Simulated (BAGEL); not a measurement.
**GaHCl2 (SMILES [Cl][GaH][Cl]) at HF/STO-3G (density fitting with qzvpp-jkfit)**

Aim: the vertical singlet–triplet gap of GaHCl2 at HF/STO-3G (density fitting with qzvpp-jkfit), from 2 runs. 

Program for the calculation: BAGEL 1.2.2.

1 further run of the same task is left out (it didn't finish).

## 1. Starting point

GaHCl2 has 4 atoms, charge 0, and is taken as a singlet. As SMILES, `[Cl][GaH][Cl]`. Geometry: relaxed at PBE0-D4/def2-TZVP.

Bond lengths: Cl1–Ga2 2.128 Å, Ga2–Cl3 2.128 Å, Ga2–H4 1.545 Å. Angles: Cl1–Ga2–Cl3 115.1°, Cl1–Ga2–H4 122.4°, Cl3–Ga2–H4 122.4°.

## 2. The energy at HF/STO-3G (density fitting with qzvpp-jkfit)

input.json reads:

```json
{ "bagel" : [

{
  "title" : "molecule",
  "basis" : "sto-3g",
  "df_basis" : "qzvpp-jkfit",
  "angstrom" : true,
  "geometry" : [
    { "atom" : "Cl", "xyz" : [      -1.941100,      -0.099200,      -0.563400 ] },
    { "atom" : "Ga", "xyz" : [       0.104300,       0.143900,      -0.029400 ] },
    { "atom" : "Cl", "xyz" : [       1.031000,      -1.579900,       0.805800 ] },
    { "atom" : "H", "xyz" : [       0.861300,       1.474900,      -0.233300 ] }
  ]
},

{ "title" : "hf" },

{ "title" : "print", "file" : "orbitals.molden", "orbitals" : true }

]}
```

Run with:

```
$ BAGEL_NUM_THREADS=1 BAGEL input.json > input.out
```

The program printed:

```text
* using 1 threads per process

  ===============================================================
  ===============================================================

  *** Geometry ***

  { "atom" : "Cl", "xyz" : [     -3.668147,     -0.187461,     -1.064672 ] },
  { "atom" : "Ga", "xyz" : [      0.197098,      0.271932,     -0.055558 ] },
  { "atom" : "Cl", "xyz" : [      1.948308,     -2.985578,      1.522741 ] },
  { "atom" : "H", "xyz" : [      1.627621,      2.787157,     -0.440873 ] },

  Number of auxiliary basis functions:      540

  Since a DF basis is specified, we compute 2- and 3-index integrals:
    o Being stored without compression. Storage requirement is 0.006 GB

  Number of basis functions:       37
  Number of electrons      :       66

    * METHOD: MOLECULE                             0.23

  *** RHF ***

  === Nuclear Repulsion ===
   320.8837562877

      * DIIS with orbital gradients will be used.

  === RHF iteration (sto-3g) ===
      0      -2810.69078866          0.00813854           0.05
      1      -2810.74830767          0.00141900           0.05
      2      -2810.75063316          0.00053305           0.05
      3      -2810.75102429          0.00018337           0.05
      4      -2810.75110172          0.00008931           0.05
      5      -2810.75112739          0.00002256           0.05
      6      -2810.75112844          0.00001364           0.05
      7      -2810.75112894          0.00000633           0.05
      8      -2810.75112907          0.00000180           0.05
      9      -2810.75112907          0.00000056           0.05
     10      -2810.75112907          0.00000022           0.05
     11      -2810.75112908          0.00000011           0.05
     12      -2810.75112908          0.00000003           0.05
     13      -2810.75112908          0.00000001           0.05
     14      -2810.75112908          0.00000001           0.05
    * SCF iteration converged.

    * Permanent dipole moment:
           (   -0.480814,    -0.845331,     0.129415) a.u.

    * METHOD: HF                                   0.92

    * METHOD: PRINT                                0.00

  ===============================================================
```

Wall time 1.3 s (1 thread of Arm Neoverse V1, shared host); peak memory 0.083 GiB.

## 3. The triplet, same level

calc.json reads:

```json
{ "bagel": [

{
  "title": "molecule",
  "basis": "sto-3g",
  "df_basis": "qzvpp-jkfit",
  "angstrom": "true",
  "geometry": [
    { "atom": "Cl", "xyz": [   -1.941100,   -0.099200,   -0.563400 ] },
    { "atom": "Ga", "xyz": [    0.104300,    0.143900,   -0.029400 ] },
    { "atom": "Cl", "xyz": [    1.031000,   -1.579900,    0.805800 ] },
    { "atom": "H", "xyz": [    0.861300,    1.474900,   -0.233300 ] }
  ]
},
{ "title": "uhf", "charge": 0, "nopen": 2 },
{ "title": "print", "file": "orbitals.molden", "orbitals": "true" }

]}
```

Run with:

```
$ BAGEL_NUM_THREADS=1 BAGEL calc.json > calc.out
```

The program printed:

```text
* using 1 threads per process

  ===============================================================
  ===============================================================

  *** Geometry ***

  { "atom" : "Cl", "xyz" : [     -3.668147,     -0.187461,     -1.064672 ] },
  { "atom" : "Ga", "xyz" : [      0.197098,      0.271932,     -0.055558 ] },
  { "atom" : "Cl", "xyz" : [      1.948308,     -2.985578,      1.522741 ] },
  { "atom" : "H", "xyz" : [      1.627621,      2.787157,     -0.440873 ] },

  Number of auxiliary basis functions:      540

  Since a DF basis is specified, we compute 2- and 3-index integrals:
    o Being stored without compression. Storage requirement is 0.006 GB

  Number of basis functions:       37
  Number of electrons      :       66

    * METHOD: MOLECULE                             0.22

  *** Open-shell HF ***

  === Nuclear Repulsion ===
   320.8837562877

      * DIIS with orbital gradients will be used.

  === UHF iteration (sto-3g) ===
      0      -2810.57850029          0.03364849           0.10
      1      -2810.76628861          0.00578784           0.10
      2      -2810.77662559          0.00231042           0.10
      3      -2810.77879817          0.00064967           0.10
      4      -2810.77908510          0.00014352           0.10
      5      -2810.77913209          0.00002251           0.10
      6      -2810.77913941          0.00000952           0.10
      7      -2810.77914177          0.00000602           0.10
      8      -2810.77914224          0.00000523           0.10
      9      -2810.77914230          0.00000503           0.10
     10      -2810.77914232          0.00000499           0.10
     11      -2810.77914233          0.00000499           0.10
     12      -2810.77914228          0.00000494           0.10
     13      -2810.77914149          0.00000374           0.10
     14      -2810.77914085          0.00000224           0.10
     15      -2810.77914068          0.00000078           0.10
     16      -2810.77914070          0.00000069           0.10
     17      -2810.77914070          0.00000028           0.10
     18      -2810.77914071          0.00000013           0.10
     19      -2810.77914071          0.00000002           0.10
     20      -2810.77914071          0.00000001           0.10
     21      -2810.77914071          0.00000001           0.10
     22      -2810.77914071          0.00000001           0.10
     23      -2810.77914071          0.00000001           0.10
     24      -2810.77914071          0.00000001           0.10
     25      -2810.77914071          0.00000001           0.10
     26      -2810.77914071          0.00000001           0.10
[... 26 lines of this table left out ...]
     53      -2810.77914071          0.00000001           0.10
     54      -2810.77914071          0.00000001           0.10
     55      -2810.77914071          0.00000001           0.10
     56      -2810.77914071          0.00000001           0.10
     57      -2810.77914071          0.00000001           0.10
     58      -2810.77914071          0.00000001           0.10
     59      -2810.77914071          0.00000001           0.10
     60      -2810.77914071          0.00000001           0.10
     61      -2810.77914071          0.00000001           0.10
     62      -2810.77914071          0.00000001           0.10
     63      -2810.77914071          0.00000001           0.10
     64      -2810.77914071          0.00000001           0.10
     65      -2810.77914071          0.00000001           0.10
    * SCF iteration converged.

    * S^2 (UHF) is 2.0243

    * Permanent dipole moment:
           (   -0.439397,    -0.772452,     0.118322) a.u.

    * METHOD: UHF                                  6.67

    * METHOD: PRINT                                0.00

  ===============================================================
```

It took 7.2 s on 1 thread of Arm Neoverse V1, shared host; peak memory 0.083 GiB.

## 4. Summary of results

At HF/STO-3G (density fitting with qzvpp-jkfit):

| quantity | value |
| --- | --- |
| singlet: total energy | -2810.75113 Eh |
| singlet: dipole moment | 2.49 D |
| singlet: HOMO energy | -9.52 eV |
| singlet: LUMO energy | 3.54 eV |
| singlet: HOMO–LUMO gap | 13.06 eV |
| triplet: total energy | -2810.77914 Eh |
| triplet: dipole moment | 2.28 D |
| triplet: ⟨S²⟩ | 2.024 |
| vertical energy of the triplet above the singlet | -0.762 eV |

At this shape the triplet lies 0.76 eV (17.6 kcal/mol) below the singlet. In a minimal basis such a difference can be off by several eV, whatever the method.
